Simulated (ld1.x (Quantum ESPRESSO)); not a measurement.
# An ultrasoft potential for Pb, from input to tests

Do these settings give a usable potential? It is generated, then checked for transferability, scattering, ghosts and hardness.

Program: ld1.x (Quantum ESPRESSO) 7.5. Reference atom: PBE, scalar-relativistic, spherical and spin-unpolarised. All values are calculated.

## 1. Settings

The settings as typed:

- element: lead (Pb, Z = 82)
- type: ultrasoft
- frozen core: [Xe] 4f14
- valence charge: 14
- reference configuration: 5d10 6s2 6p2
- partial waves: 6s (bound): rcut 1.70, rcutus 2.00 bohr; 6s channel at 0.05 Ry: rcut 1.70, rcutus 2.00 bohr; 6p (bound): rcut 1.65, rcutus 2.20 bohr; 6p channel at 0.3 Ry: rcut 1.65, rcutus 2.20 bohr; 5d (bound): rcut 1.20, rcutus 1.30 bohr; 5d channel at 2.65 Ry: rcut 1.20, rcutus 1.30 bohr
- local potential: all-electron potential smoothed inside 1.45 bohr (lloc = -1)
- core correction: a·sin(br)/r model core inside 0.85 bohr
- augmentation charge: built from norm-conserving waves at rcut, not smoothed further

The nodes and maxima of the atom's own shells, from an earlier all-electron run, set the scale for the radii.

All-electron outer shells of the reference configuration (PBE, scalar-relativistic, ld1.x):

```json
{"shell": "4f", "level (eV)": "-132.89", "outermost node (bohr)": "–", "outermost maximum (bohr)": "0.35"}
{"shell": "5p", "level (eV)": "-85.83", "outermost node (bohr)": "0.49", "outermost maximum (bohr)": "0.88"}
{"shell": "5d", "level (eV)": "-21.18", "outermost node (bohr)": "0.52", "outermost maximum (bohr)": "1.07"}
{"shell": "6s", "level (eV)": "-12.04", "outermost node (bohr)": "1.01", "outermost maximum (bohr)": "1.95"}
{"shell": "6p", "level (eV)": "-3.50", "outermost node (bohr)": "1.18", "outermost maximum (bohr)": "2.67"}
```

## 2. Generation

File Pb.in:

```
 &input
   title='Pb', zed=82., rel=1, dft='PBE', iswitch=3,
   config='[Xe] 4f14 5d10 6s2 6p2',
   nld=3, rlderiv=2.40, eminld=-4.0, emaxld=5.0, deld=0.02
 /
 &inputp
   pseudotype=3, tm=.true., lloc=-1, rcloc=1.45,
   nlcc=.true., rcore=0.85,
   file_pseudopw='Pb.UPF', file_wfcaegen='ae.wfc', file_wfcncgen='nc.wfc', file_beta='beta', file_chi='chi', file_wfcusgen='us.wfc'
 /
6
6S  1  0   2.00   0.00  1.70  2.00  0.0
6S  1  0   0.00   0.05  1.70  2.00  0.0
6P  2  1   2.00   0.00  1.65  2.20  0.0
6P  2  1   0.00   0.30  1.65  2.20  0.0
5D  3  2  10.00   0.00  1.20  1.30  0.0
5D  3  2   0.00   2.65  1.20  1.30  0.0
 &test
   configts(1)='5d10 6s2 6p2'
 /
```

Command:

```sh
$ ld1.x < Pb.in > Pb.out
```

The output, Pb.out (without the banner and most projector matrices):

```text
     Program LD1 v.7.5
     --------------------------- All-electron run ----------------------------

     Pb
     scalar relativistic calculation

     atomic number is 82.00
     dft =PBE   lsd =0 sic =0 latt =0  beta=0.20 tr2=1.0E-14
     Exchange-correlation= PBE
                           (   1   4   3   4   0   0   0)
     mesh =1281 r(mesh) =  98.81810 a.u. xmin = -7.00 dx = 0.01250
     1 Ry =  13.60569312 eV, c = 137.03599908

     n l     nl                  e(Ry)          e(Ha)          e(eV)
     1 0     1S 1( 2.00)     -6478.0679     -3239.0339    -88138.6038
     2 0     2S 1( 2.00)     -1158.6573      -579.3286    -15764.3356
     2 1     2P 1( 6.00)      -993.6451      -496.8225    -13519.2297
     3 0     3S 1( 2.00)      -278.1385      -139.0693     -3784.2672
     3 1     3P 1( 6.00)      -230.8358      -115.4179     -3140.6813
     4 0     4S 1( 2.00)       -62.9731       -31.4865      -856.7923
     4 1     4P 1( 6.00)       -47.4752       -23.7376      -645.9325
     3 2     3D 1(10.00)      -182.6494       -91.3247     -2485.0723
     5 0     5S 1( 2.00)       -10.5956        -5.2978      -144.1611
     5 1     5P 1( 6.00)        -6.3087        -3.1544       -85.8346
     4 2     4D 1(10.00)       -29.5533       -14.7766      -402.0927
     4 3     4F 1(14.00)        -9.7674        -4.8837      -132.8923
     5 2     5D 1(10.00)        -1.5565        -0.7782       -21.1771
     6 0     6S 1( 2.00)        -0.8849        -0.4425       -12.0398
     6 1     6P 1( 2.00)        -0.2571        -0.1285        -3.4974

     final scf error:  3.7E-15 reached in  31 iterations

     Etot =  -41763.824751 Ry,  -20881.912375 Ha, -568225.783203 eV

     Ekin =   47222.243069 Ry,   23611.121535 Ha,  642491.347777 eV
     Encl = -104292.783425 Ry,  -52146.391713 Ha,-1418975.606225 eV
     Eh   =   16079.498780 Ry,    8039.749390 Ha,  218772.725967 eV
     Exc  =    -772.783175 Ry,    -386.391587 Ha,  -10514.250723 eV

     normalization and overlap integrals

     s(1S/1S) =  1.000000  <r> =   0.0160  <r2> =    0.0004  r(max) =   0.0099
     s(2S/2S) =  1.000000  <r> =   0.0676  <r2> =    0.0054  r(max) =   0.0575
     s(2P/2P) =  1.000000  <r> =   0.0614  <r2> =    0.0046  r(max) =   0.0476
     s(3S/3S) =  1.000000  <r> =   0.1745  <r2> =    0.0348  r(max) =   0.1601
     s(3P/3P) =  1.000000  <r> =   0.1765  <r2> =    0.0361  r(max) =   0.1622
     s(4S/4S) =  1.000000  <r> =   0.3842  <r2> =    0.1665  r(max) =   0.3609
     s(4P/4P) =  1.000000  <r> =   0.4100  <r2> =    0.1909  r(max) =   0.3842
     s(3D/3D) =  1.000000  <r> =   0.1599  <r2> =    0.0299  r(max) =   0.1311
     s(5S/5S) =  1.000000  <r> =   0.8534  <r2> =    0.8160  r(max) =   0.7932
     s(5P/5P) =  1.000000  <r> =   0.9771  <r2> =    1.0769  r(max) =   0.8766
     s(4D/4D) =  1.000000  <r> =   0.4310  <r2> =    0.2143  r(max) =   0.3890
     s(4F/4F) =  1.000000  <r> =   0.4539  <r2> =    0.2467  r(max) =   0.3520
     s(5D/5D) =  1.000000  <r> =   1.3050  <r2> =    1.9863  r(max) =   1.0707
     s(6S/6S) =  1.000000  <r> =   2.3105  <r2> =    6.0709  r(max) =   1.9509
     s(6P/6P) =  1.000000  <r> =   3.3779  <r2> =   13.3649  r(max) =   2.6665

     ------------------------ End of All-electron run ------------------------

     --------------------- Generating US pseudopotential ---------------------

      Generating local potential from pseudized AE potential:
      Matching radius rcloc =   1.4500

      Local pseudo, rcloc= 1.445 Estimated cut-off energy=    12.11 Ry

      Computing core charge for nlcc:

       r > 0.85 : true rho core
       r < 0.85 : rho core = a sin(br)/r    a=  31.85  b=   2.86

      Integrated core pseudo-charge :  15.41

      Wfc   6S  rcut= 1.679  Using Troullier-Martins method
      Wfc-us  6S rcutus= 2.000  Estimated cut-off energy=    11.19 Ry

      Wfc   6S  rcut= 1.679  Using Troullier-Martins method
      Wfc-us  6S rcutus= 2.000  Estimated cut-off energy=    12.59 Ry

      Wfc   6P  rcut= 1.638  Using Troullier-Martins method
      Wfc-us  6P rcutus= 2.211  Estimated cut-off energy=    14.70 Ry

      Wfc   6P  rcut= 1.638  Using Troullier-Martins method
      Wfc-us  6P rcutus= 2.211  Estimated cut-off energy=    15.37 Ry

      Wfc   5D  rcut= 1.213  Using Troullier-Martins method
      Wfc-us  5D rcutus= 1.308  Estimated cut-off energy=    66.86 Ry

      Wfc   5D  rcut= 1.213  Using Troullier-Martins method
      Wfc-us  5D rcutus= 1.308  Estimated cut-off energy=    83.21 Ry

     ------------------- End of pseudopotential generation -------------------

     [... the all-electron block is printed once more ...]


     Computing logarithmic derivative in   2.39780
     Computing logarithmic derivative in   2.39780
     Computing the partial wave expansion
     R is outside the sphere for l=    0 j= 0.00
     R is outside the sphere for l=    0 j= 0.00
     R is outside the sphere for l=    1 j= 0.00
     R is outside the sphere for l=    1 j= 0.00
     R is outside the sphere for l=    2 j= 0.00
     R is outside the sphere for l=    2 j= 0.00

     ---------------------- Testing the pseudopotential ----------------------

     Pb
     scalar relativistic calculation

     atomic number is 82.00   valence charge is 14.00
     dft =PBE   lsd =0 sic =0 latt =0  beta=0.20 tr2=1.0E-14
     mesh =1281 r(mesh) =  98.81810 xmin = -7.00 dx = 0.01250

     n l     nl             e AE (Ry)        e PS (Ry)    De AE-PS (Ry)
     3 2     5D   1(10.00)       -1.55649       -1.55650        0.00001
     1 0     6S   1( 2.00)       -0.88491       -0.88492        0.00000
     2 1     6P   1( 2.00)       -0.25706       -0.25706        0.00000

     eps = 1.3E-15  iter =  4

     Etot =  -41763.824751 Ry,  -20881.912375 Ha, -568225.783203 eV
     Etotps =  -154.764512 Ry,     -77.382256 Ha,   -2105.678459 eV

     Ekin =      80.192324 Ry,      40.096162 Ha,    1091.072155 eV
     Encl =    -283.872545 Ry,    -141.936273 Ha,   -3862.282736 eV
     Ehrt =     106.290849 Ry,      53.145425 Ha,    1446.160676 eV
     Ecxc =     -53.997515 Ry,     -26.998757 Ha,    -734.673614 eV
     (Ecc =     -33.234586 Ry,     -16.617293 Ha,    -452.179573 eV)
     Epseu=      -3.377626 Ry,      -1.688813 Ha,     -45.954940 eV

     ---------------------- End of pseudopotential test ----------------------
```

Run time: 4.1 s. Hardware: 1 thread of AMD EPYC 9R45, shared host. This counts the later configuration tests of the new file too.

All-electron and pseudo partial waves u(r) = r·R(r), from the program's wave files:

| r (bohr) | 6s AE | 6s PS | 5d AE | 5d PS |
| --- | --- | --- | --- | --- |
| 0.110 | -0.1520 | 0.0394 | 0.3287 | 0.0063 |
| 0.220 | 0.0985 | 0.0797 | -0.2100 | 0.0478 |
| 0.330 | 0.2312 | 0.1218 | -0.4950 | 0.1463 |
| 0.440 | -0.0093 | 0.1664 | -0.2888 | 0.3021 |
| 0.550 | -0.2646 | 0.2139 | 0.0992 | 0.4942 |
| 0.660 | -0.3750 | 0.2644 | 0.4637 | 0.6883 |
| 0.770 | -0.3404 | 0.3176 | 0.7309 | 0.8497 |
| 0.880 | -0.2115 | 0.3731 | 0.8935 | 0.9551 |
| 0.990 | -0.0391 | 0.4298 | 0.9694 | 0.9992 |
| 1.100 | 0.1403 | 0.4866 | 0.9822 | 0.9930 |
| 1.210 | 0.3052 | 0.5421 | 0.9534 | 0.9549 |
| 1.320 | 0.4452 | 0.5945 | 0.8994 | 0.8994 |
| 1.430 | 0.5567 | 0.6423 | 0.8319 | 0.8319 |
| 1.540 | 0.6405 | 0.6837 | 0.7587 | 0.7587 |
| 1.650 | 0.6992 | 0.7173 | 0.6849 | 0.6849 |
| 1.760 | 0.7363 | 0.7418 | 0.6137 | 0.6137 |
| 1.870 | 0.7553 | 0.7561 | 0.5467 | 0.5467 |
| 1.980 | 0.7598 | 0.7598 | 0.4850 | 0.4850 |
| 2.090 | 0.7526 | 0.7526 | 0.4288 | 0.4288 |
| 2.200 | 0.7366 | 0.7366 | 0.3781 | 0.3781 |
| 2.310 | 0.7138 | 0.7138 | 0.3327 | 0.3327 |
| 2.420 | 0.6862 | 0.6862 | 0.2923 | 0.2923 |
| 2.530 | 0.6552 | 0.6552 | 0.2564 | 0.2564 |
| 2.640 | 0.6220 | 0.6220 | 0.2247 | 0.2247 |
| 2.750 | 0.5876 | 0.5876 | 0.1968 | 0.1968 |
| 2.860 | 0.5528 | 0.5528 | 0.1721 | 0.1721 |

## 3. Configuration tests

File Pb.test.in:

```
 &input
   title='Pb', zed=82., rel=1, dft='PBE', iswitch=2,
   config='[Xe] 4f14 5d10 6s2 6p2'
 /
 &test
   file_pseudo='Pb.UPF', nconf=8,
   configts(1)='5d10 6s2 6p2',
   configts(2)='5d10 6s2 6p1',
   configts(3)='5d10 6s2 6p0',
   configts(4)='5d10 6s1 6p0',
   configts(5)='5d10 6s1 6p3',
   configts(6)='5d9 6s2 6p3',
   configts(7)='5d10 6s2 6p1.5',
   configts(8)='5d10 6s0 6p4'
 /
```

Command:

```sh
$ ld1.x < Pb.test.in > Pb.test.out
```

Pb.test.out, the pseudopotential blocks:

```text
     ---------------------- Testing the pseudopotential ----------------------

     Pb
     scalar relativistic calculation

     atomic number is 82.00   valence charge is 14.00
     dft =PBE   lsd =0 sic =0 latt =0  beta=0.20 tr2=1.0E-14
     mesh =1281 r(mesh) =  98.81810 xmin = -7.00 dx = 0.01250

     n l     nl             e AE (Ry)        e PS (Ry)    De AE-PS (Ry)
     3 2     5D   1(10.00)       -1.55649       -1.55650        0.00001
     1 0     6S   1( 2.00)       -0.88491       -0.88492        0.00000
     2 1     6P   1( 2.00)       -0.25706       -0.25706        0.00000

     eps = 1.3E-15  iter =  4

     Etot =  -41763.824751 Ry,  -20881.912375 Ha, -568225.783203 eV
     Etotps =  -154.764512 Ry,     -77.382256 Ha,   -2105.678459 eV

     Ekin =      80.192324 Ry,      40.096162 Ha,    1091.072155 eV
     Encl =    -283.872545 Ry,    -141.936273 Ha,   -3862.282736 eV
     Ehrt =     106.290849 Ry,      53.145425 Ha,    1446.160676 eV
     Ecxc =     -53.997515 Ry,     -26.998757 Ha,    -734.673614 eV
     (Ecc =     -33.234586 Ry,     -16.617293 Ha,    -452.179573 eV)
     Epseu=      -3.377626 Ry,      -1.688813 Ha,     -45.954940 eV

     ---------------------- End of pseudopotential test ----------------------

     ---------------------- Testing the pseudopotential ----------------------

     Pb
     [...]
     n l     nl             e AE (Ry)        e PS (Ry)    De AE-PS (Ry)
     3 2     5D   1(10.00)       -2.12059       -2.12082        0.00022
     1 0     6S   1( 2.00)       -1.41319       -1.41308       -0.00011
     2 1     6P   1( 1.00)       -0.72442       -0.72469        0.00027

     eps = 2.5E-16  iter =  9

     Etot =  -41763.341466 Ry,  -20881.670733 Ha, -568219.207783 eV
     Etotps =  -154.280909 Ry,     -77.140455 Ha,   -2099.098704 eV
     dEtot_ae =       0.483284 Ry
     dEtot_ps =       0.483603 Ry,   Delta E=      -0.000319 Ry

     [...]
     ---------------------- End of pseudopotential test ----------------------

     ---------------------- Testing the pseudopotential ----------------------

     Pb
     [...]
     n l     nl             e AE (Ry)        e PS (Ry)    De AE-PS (Ry)
     3 2     5D   1(10.00)       -2.78165       -2.78251        0.00087
     1 0     6S   1( 2.00)       -2.01698       -2.01697       -0.00002
     2 1     6P   1( 0.00)       -1.26226       -1.26330        0.00104

     eps = 1.1E-16  iter =  9

     Etot =  -41762.353306 Ry,  -20881.176653 Ha, -568205.763175 eV
     Etotps =  -153.291672 Ry,     -76.645836 Ha,   -2085.639442 eV
     dEtot_ae =       1.471445 Ry
     dEtot_ps =       1.472841 Ry,   Delta E=      -0.001396 Ry

     [...]
     ---------------------- End of pseudopotential test ----------------------

     ---------------------- Testing the pseudopotential ----------------------

     Pb
     [...]
     n l     nl             e AE (Ry)        e PS (Ry)    De AE-PS (Ry)
     3 2     5D   1(10.00)       -3.63340       -3.63329       -0.00011
     1 0     6S   1( 1.00)       -2.75538       -2.75676        0.00138
     2 1     6P   1( 0.00)       -1.91770       -1.91917        0.00147

     eps = 4.1E-15  iter =  9

     Etot =  -41759.971226 Ry,  -20879.985613 Ha, -568173.353321 eV
     Etotps =  -150.908083 Ry,     -75.454041 Ha,   -2053.209064 eV
     dEtot_ae =       3.853525 Ry
     dEtot_ps =       3.856429 Ry,   Delta E=      -0.002904 Ry

     [...]
     ---------------------- End of pseudopotential test ----------------------

     ---------------------- Testing the pseudopotential ----------------------

     Pb
     [...]
     n l     nl             e AE (Ry)        e PS (Ry)    De AE-PS (Ry)
     3 2     5D   1(10.00)       -1.68117       -1.67996       -0.00120
     1 0     6S   1( 1.00)       -0.96606       -0.96732        0.00126
     2 1     6P   1( 3.00)       -0.31000       -0.30981       -0.00019

     eps = 2.4E-15  iter = 14

     Etot =  -41763.182638 Ry,  -20881.591319 Ha, -568217.046806 eV
     Etotps =  -154.121550 Ry,     -77.060775 Ha,   -2096.930516 eV
     dEtot_ae =       0.642113 Ry
     dEtot_ps =       0.642962 Ry,   Delta E=      -0.000849 Ry

     [...]
     ---------------------- End of pseudopotential test ----------------------

     ---------------------- Testing the pseudopotential ----------------------

     Pb
     [...]
     n l     nl             e AE (Ry)        e PS (Ry)    De AE-PS (Ry)
     3 2     5D   1( 9.00)       -1.87524       -1.88640        0.01116  !
     1 0     6S   1( 2.00)       -1.03271       -1.03153       -0.00118
     2 1     6P   1( 3.00)       -0.33386       -0.33391        0.00006

     eps = 6.2E-15  iter = 12

     Etot =  -41762.404379 Ry,  -20881.202189 Ha, -568206.458057 eV
     Etotps =  -153.338498 Ry,     -76.669249 Ha,   -2086.276547 eV
     dEtot_ae =       1.420372 Ry
     dEtot_ps =       1.426014 Ry,   Delta E=      -0.005642 Ry

     [...]
     ---------------------- End of pseudopotential test ----------------------

     ---------------------- Testing the pseudopotential ----------------------

     Pb
     [...]
     n l     nl             e AE (Ry)        e PS (Ry)    De AE-PS (Ry)
     3 2     5D   1(10.00)       -1.82380       -1.82388        0.00008
     1 0     6S   1( 2.00)       -1.13725       -1.13718       -0.00007
     2 1     6P   1( 1.50)       -0.47991       -0.48000        0.00008

     eps = 3.3E-15  iter =  7

     Etot =  -41763.641607 Ry,  -20881.820804 Ha, -568223.291408 eV
     Etotps =  -154.581277 Ry,     -77.290638 Ha,   -2103.185413 eV
     dEtot_ae =       0.183144 Ry
     dEtot_ps =       0.183235 Ry,   Delta E=      -0.000092 Ry

     [...]
     ---------------------- End of pseudopotential test ----------------------

     ---------------------- Testing the pseudopotential ----------------------

     Pb
     [...]
     n l     nl             e AE (Ry)        e PS (Ry)    De AE-PS (Ry)
     3 2     5D   1(10.00)       -1.79689       -1.79470       -0.00219
     1 0     6S   1( 0.00)       -1.03930       -1.04219        0.00290
     2 1     6P   1( 4.00)       -0.35807       -0.35777       -0.00030

     eps = 8.3E-15  iter = 23

     Etot =  -41762.513921 Ry,  -20881.256960 Ha, -568207.948448 eV
     Etotps =  -153.450395 Ry,     -76.725197 Ha,   -2087.798983 eV
     dEtot_ae =       1.310830 Ry
     dEtot_ps =       1.314117 Ry,   Delta E=      -0.003287 Ry

     [...]
     ---------------------- End of pseudopotential test ----------------------
```

Excitation and ionisation energies from 5d10 6s2 6p2, with the error of the potential. The frozen-core shift comes from a second all-electron run, not shown, with the core orbitals held at their reference shape; it is that run's ΔE less the relaxed one.

```tsv
valence configuration	charge	ΔE all-electron (eV)	error AE − PS (meV)	frozen-core shift (meV)
5d10 6s2 6p1	+1	6.575	-4.3	+2.8
5d10 6s2 6p0	+2	20.020	-19	+9.3
5d10 6s1 6p0	+3	52.430	-40	+26
5d10 6s1 6p3	0	8.736	-12	+2.1
5d9 6s2 6p3	0	19.325	-77	+59
5d10 6s2 6p1.5	+0.5	2.492	-1.3	+0.9
5d10 6s0 6p4	0	17.835	-45	+5.7
```

## 4. Does it scatter like the atom?

Taken from the files of the generation run. The phase is arctan(r·u′/u) with u = r·R, unwrapped, with energies in Ry. A pole is an energy at which the radial function vanishes at the test radius. The pseudo phase is shifted by a multiple of π to meet the all-electron one at the reference energy. Levels narrower than the energy grid can be missing from the poles. The last column is the largest difference on the grid between −1 and +1 Ry.

| channel | radius (bohr) | reference (Ry) | poles AE | poles PS | window around the reference with phases within 0.05 rad (Ry) | largest difference near zero (rad) |
| --- | --- | --- | --- | --- | --- | --- |
| s | 2.40 | -0.88 | 1.15 | 1.15 | the whole range | 0.000 |
| p | 2.40 | -0.26 | 3.21 | -2.45, 3.13 | above -2.4 | 0.001 |
| d | 2.40 | -1.56 | -1.29 | -1.29 | the whole range | 0.000 |

Phases (rad) along the scan:

| E (Ry) | p AE | p PS | d AE | d PS |
| --- | --- | --- | --- | --- |
| -4.00 | 1.339 | 4.474 | 1.345 | 1.345 |
| -3.52 | 1.319 | 4.453 | 1.324 | 1.324 |
| -3.04 | 1.293 | 4.424 | 1.291 | 1.291 |
| -2.56 | 1.259 | 4.353 | 1.231 | 1.231 |
| -2.08 | 1.212 | 1.220 | 1.046 | 1.046 |
| -1.60 | 1.140 | 1.142 | -1.087 | -1.087 |
| -1.12 | 1.018 | 1.019 | -1.649 | -1.649 |
| -0.64 | 0.778 | 0.778 | -1.756 | -1.756 |
| -0.16 | 0.225 | 0.225 | -1.825 | -1.825 |
| 0.32 | -0.615 | -0.615 | -1.894 | -1.894 |
| 0.80 | -1.091 | -1.091 | -1.986 | -1.985 |
| 1.28 | -1.301 | -1.302 | -2.132 | -2.132 |
| 1.76 | -1.413 | -1.415 | -2.417 | -2.416 |
| 2.24 | -1.482 | -1.485 | -3.025 | -3.023 |
| 2.72 | -1.532 | -1.536 | -3.790 | -3.790 |
| 3.20 | -1.570 | -1.576 | -4.205 | -4.205 |
| 3.68 | -1.603 | -1.611 | -4.400 | -4.400 |
| 4.16 | -1.632 | -1.646 | -4.507 | -4.508 |
| 4.64 | -1.661 | -1.683 | -4.575 | -4.576 |

## 5. Plane-wave convergence, by spherical Bessel functions

This step uses the generator's waves and projectors in a separate script. Basis: spherical Bessel functions vanishing at 20 bohr, q² up to the cutoff; potential fixed at the reference.

All-electron valence levels (Ry): 6s -0.8849, 6p -0.2571, 5d -1.5565. The lowest levels of each channel (Ry) by cutoff; the last column sums, over occupied levels, occupation times the distance from the level at 400 Ry. A positive value at high cutoff is not a bound level.

| cutoff (Ry) | s #1 | s #2 | p #1 | p #2 | d #1 | f #1 | Σ f·Δε (mRy) |
| --- | --- | --- | --- | --- | --- | --- | --- |
| 8 | -0.8833 | -0.0425 | -0.2558 | 0.0216 | -0.1584 | 0.1025 | 13988.2 |
| 12 | -4.2059 | -0.8838 | -0.2569 | 0.0215 | -0.4596 | 0.1025 | 10973.1 |
| 21 | -11.6147 | -0.8848 | -0.9850 | -0.2570 | -1.0545 | 0.1025 | 5021.2 |
| 30 | -13.3185 | -0.8849 | -1.7956 | -0.2571 | -1.3494 | 0.1025 | 2072.2 |
| 40 | -13.9338 | -0.8849 | -2.0975 | -0.2571 | -1.5108 | 0.1025 | 458.6 |
| 55 | -14.0860 | -0.8849 | -2.2332 | -0.2571 | -1.5533 | 0.1025 | 33.2 |
| 70 | -14.1065 | -0.8849 | -2.2589 | -0.2571 | -1.5559 | 0.1025 | 7.1 |
| 90 | -14.1096 | -0.8849 | -2.2636 | -0.2571 | -1.5562 | 0.1025 | 4.5 |
| 120 | -14.1098 | -0.8849 | -2.2640 | -0.2571 | -1.5565 | 0.1025 | 0.9 |
| 160 | -14.1098 | -0.8849 | -2.2640 | -0.2571 | -1.5566 | 0.1025 | 0.4 |
| 400 | -14.1099 | -0.8849 | -2.2640 | -0.2571 | -1.5566 | 0.1025 | 0.0 |

The sum stays within 10 mRy from 70 Ry and within 1 mRy from 120 Ry. The sum leaves out empty levels, which can need more. Ghost test: ghost states, bound below the all-electron valence or empty levels of the same l: s at -192.0 eV, p at -30.8 eV.

## 6. Outcome

| quantity | value |
| --- | --- |
| cutoffs for 10 and 1 mRy, occupied levels | 70 Ry and 120 Ry |
| bound ghosts | s at -191.97 eV, p at -30.80 eV |
| largest test error (AE − PS) | -77 meV, for 5d9 6s2 6p3 |
| largest phase difference near zero energy, channels read | 0.001 rad |
| lowest eigenvalue of the overlap (Bessel basis) | 0.255 (s) |

What this shows: It has a bound ghost (s, p), a state that the atom doesn't have, and that rules the file out. By total energies transferability is fair: the largest error is 77 meV on 19.3 eV, for 5d9 6s2 6p3. Freezing the core accounts for most of it. By its cutoff, 70 Ry for the looser tolerance, it is of middling hardness. The slowest occupied level is 5d: taken alone it needs 70 Ry to come within 1 mRy, against 15 Ry for 6s. Near zero energy the phases of the channels with partial waves agree within 0.001 rad. The pseudo curves have a pole with no partner nearby in the atom's: p at -2.45 Ry. These are tests on the free atom; a crystal test is still owed.
